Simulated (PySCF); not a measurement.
# FCI/STO-3G run of SnS (SMILES [S][Sn])

Aim: a single-point energy of SnS. 

Program for the calculation: PySCF 2.14.0.

### Step 1. Starting point

SnS has 2 atoms, charge 0, and is taken as a singlet. SMILES: `[S][Sn]`. The S1–Sn2 distance was set to 3.976 Å, away from the relaxed value.

### Step 2. A single-point energy at FCI/STO-3G

The input, input.py:

```python
from pyscf import gto, scf, mcscf
from pyscf import fci

molecule = gto.M(
    atom='''
S        0.000000       0.000000      -1.767174
Sn       0.000000       0.000000       2.209026
''',
    basis='sto-3g',
    verbose=4,
    max_memory=1860,
)

hf = scf.RHF(molecule)
hf.conv_tol = 1e-10
hf.kernel()
if not hf.converged:
    hf = hf.newton().run(hf.mo_coeff, hf.mo_occ)

cas = mcscf.CASCI(hf, hf.mo_coeff.shape[-1] - 23, (molecule.nelec[0] - 23, molecule.nelec[1] - 23))  # full CI above the frozen core
cas.fcisolver = fci.direct_spin0.FCI(molecule)  # even spin states alone
cas.kernel()
print('<S^2> = %.4f' % cas.fcisolver.spin_square(cas.ci, cas.ncas, cas.nelecas)[0])
e_final = cas.e_tot
print('Final energy', e_final)
```

Started as:

```console
$ OMP_NUM_THREADS=1 python input.py
```

The program printed:

```text
PySCF version 2.14.0

[INPUT] num. atoms = 2
[INPUT] num. electrons = 66
[INPUT] charge = 0
[INPUT] spin (= nelec alpha-beta = 2S) = 0
[INPUT] symmetry False subgroup None
[INPUT] Mole.unit = angstrom
[INPUT] Symbol           X                Y                Z      unit          X                Y                Z       unit  Magmom
[INPUT]  1 S      0.000000000000   0.000000000000  -1.767174000000 AA    0.000000000000   0.000000000000  -3.339474874452 Bohr   0.0
[INPUT]  2 Sn     0.000000000000   0.000000000000   2.209026000000 AA    0.000000000000   0.000000000000   4.174454142043 Bohr   0.0

nuclear repulsion = 106.468932331372
number of shells = 16
number of NR pGTOs = 108
number of NR cGTOs = 36
basis = sto-3g
ecp = {}

******** <class 'pyscf.scf.hf.RHF'> ********
method = RHF
initial guess = minao
damping factor = 0
level_shift factor = 0
DIIS = <class 'pyscf.scf.diis.CDIIS'>
diis_start_cycle = 1
diis_space = 8
diis_damp = 0
SCF conv_tol = 1e-10
SCF conv_tol_grad = None
SCF max_cycles = 50
direct_scf = True
direct_scf_tol = 1e-13
Set gradient conv threshold to 1e-05
Initial guess from minao.
init E= -6338.5230010639
  HOMO = -0.358034371484587  LUMO = -0.343502462612253  gap/eV = 0.39543
cycle= 1 E= -6355.93300596907  delta_E= -17.4  |g|= 0.423  |ddm|=  2.3
  HOMO = -0.00539206322626959  LUMO = 0.130477579566984  gap/eV = 3.69720
cycle= 2 E= -6352.40572941044  delta_E= 3.53  |g|= 1.75  |ddm|= 4.49
  HOMO = -0.0552355660657227  LUMO = 0.118282527623912  gap/eV = 4.72167
cycle= 3 E= -6355.90120861523  delta_E= -3.5  |g|= 0.445  |ddm|= 4.72
  HOMO = -0.049765870373959  LUMO = 0.110738082732551  gap/eV = 4.36754
cycle= 4 E= -6355.9724285993  delta_E= -0.0712  |g|= 0.381  |ddm|= 0.327
  HOMO = -0.101645250481031  LUMO = 0.174469100015741  gap/eV = 7.51345
cycle= 5 E= -6356.16377744202  delta_E= -0.191  |g|= 0.076  |ddm|= 1.57
  HOMO = -0.0779410820038443  LUMO = 0.167184062820046  gap/eV = 6.67019
cycle= 6 E= -6356.177148726  delta_E= -0.0134  |g|= 0.00641  |ddm|= 0.612
  HOMO = -0.0726103344699359  LUMO = 0.18567268718164  gap/eV = 7.02824
cycle= 7 E= -6356.17719569034  delta_E= -4.7e-05  |g|= 0.00165  |ddm|= 0.0404
  HOMO = -0.0729656686405694  LUMO = 0.184580780582296  gap/eV = 7.00820
cycle= 8 E= -6356.1772027599  delta_E= -7.07e-06  |g|= 0.000459  |ddm|= 0.0125
  HOMO = -0.0731579557885691  LUMO = 0.184704571550993  gap/eV = 7.01680
cycle= 9 E= -6356.17720320353  delta_E= -4.44e-07  |g|= 0.000188  |ddm|= 0.00239
  HOMO = -0.0730951802706393  LUMO = 0.184748678564943  gap/eV = 7.01629
cycle= 10 E= -6356.1772032825  delta_E= -7.9e-08  |g|= 7.5e-05  |ddm|= 0.00107
  HOMO = -0.0730766844587096  LUMO = 0.184749777914309  gap/eV = 7.01582
cycle= 11 E= -6356.17720329784  delta_E= -1.53e-08  |g|= 3.02e-06  |ddm|= 0.000695
  HOMO = -0.0730776202132942  LUMO = 0.18475025705233  gap/eV = 7.01585
cycle= 12 E= -6356.17720329786  delta_E= -2e-11  |g|= 9.41e-08  |ddm|= 2.71e-05
  HOMO = -0.0730776346412188  LUMO = 0.184750293222042  gap/eV = 7.01586
Extra cycle  E= -6356.17720329787  delta_E= -7.28e-12  |g|= 3.9e-08  |ddm|= 4.86e-07
converged SCF energy = -6356.17720329787

******** <class 'pyscf.mcscf.casci.CASCI'> ********
CAS (10e+10e, 13o), ncore = 23, nvir = 0
natorb = False
canonicalization = True
sorting_mo_energy = False
******** <class 'pyscf.fci.direct_spin0.FCISolver'> ********
max. cycles = 100
conv_tol = 1e-10
davidson only = False
linear dependence = 1e-14
level shift = 0.001
max iter space = 12
nroots = 1
pspace_size = 400
spin = None
Density matrix diagonal elements [1.99993433 1.99993433 1.9999331  1.9999331  1.99993038 1.99973261
 1.95132997 1.3363624  1.33636239 0.76942402 0.68002204 0.68002204
 1.24707929]
CASCI converged
CASCI E = -6356.35440261773  E(CI) = -89.6326835338750  S^2 = 0.0000008
<S^2> = 0.0000
Final energy -6356.354402617727
```

Run time: 9.3 s. Hardware: 1 thread of Arm Neoverse V1, shared host; peak memory 0.13 GiB.

### Step 3. What came out

At FCI/STO-3G, 23 core orbitals frozen:

```
                                    quantity           value
                                total energy  -6356.35440 Eh
        dipole moment (Hartree–Fock density)          1.26 D
         HOMO energy (Hartree–Fock orbitals)        -1.99 eV
         LUMO energy (Hartree–Fock orbitals)         5.03 eV
       HOMO–LUMO gap (Hartree–Fock orbitals)         7.02 eV
correlation energy (23 core orbitals frozen)      -177.2 mEh
```

What this shows: Relativity is left out although the molecule holds a heavy atom.
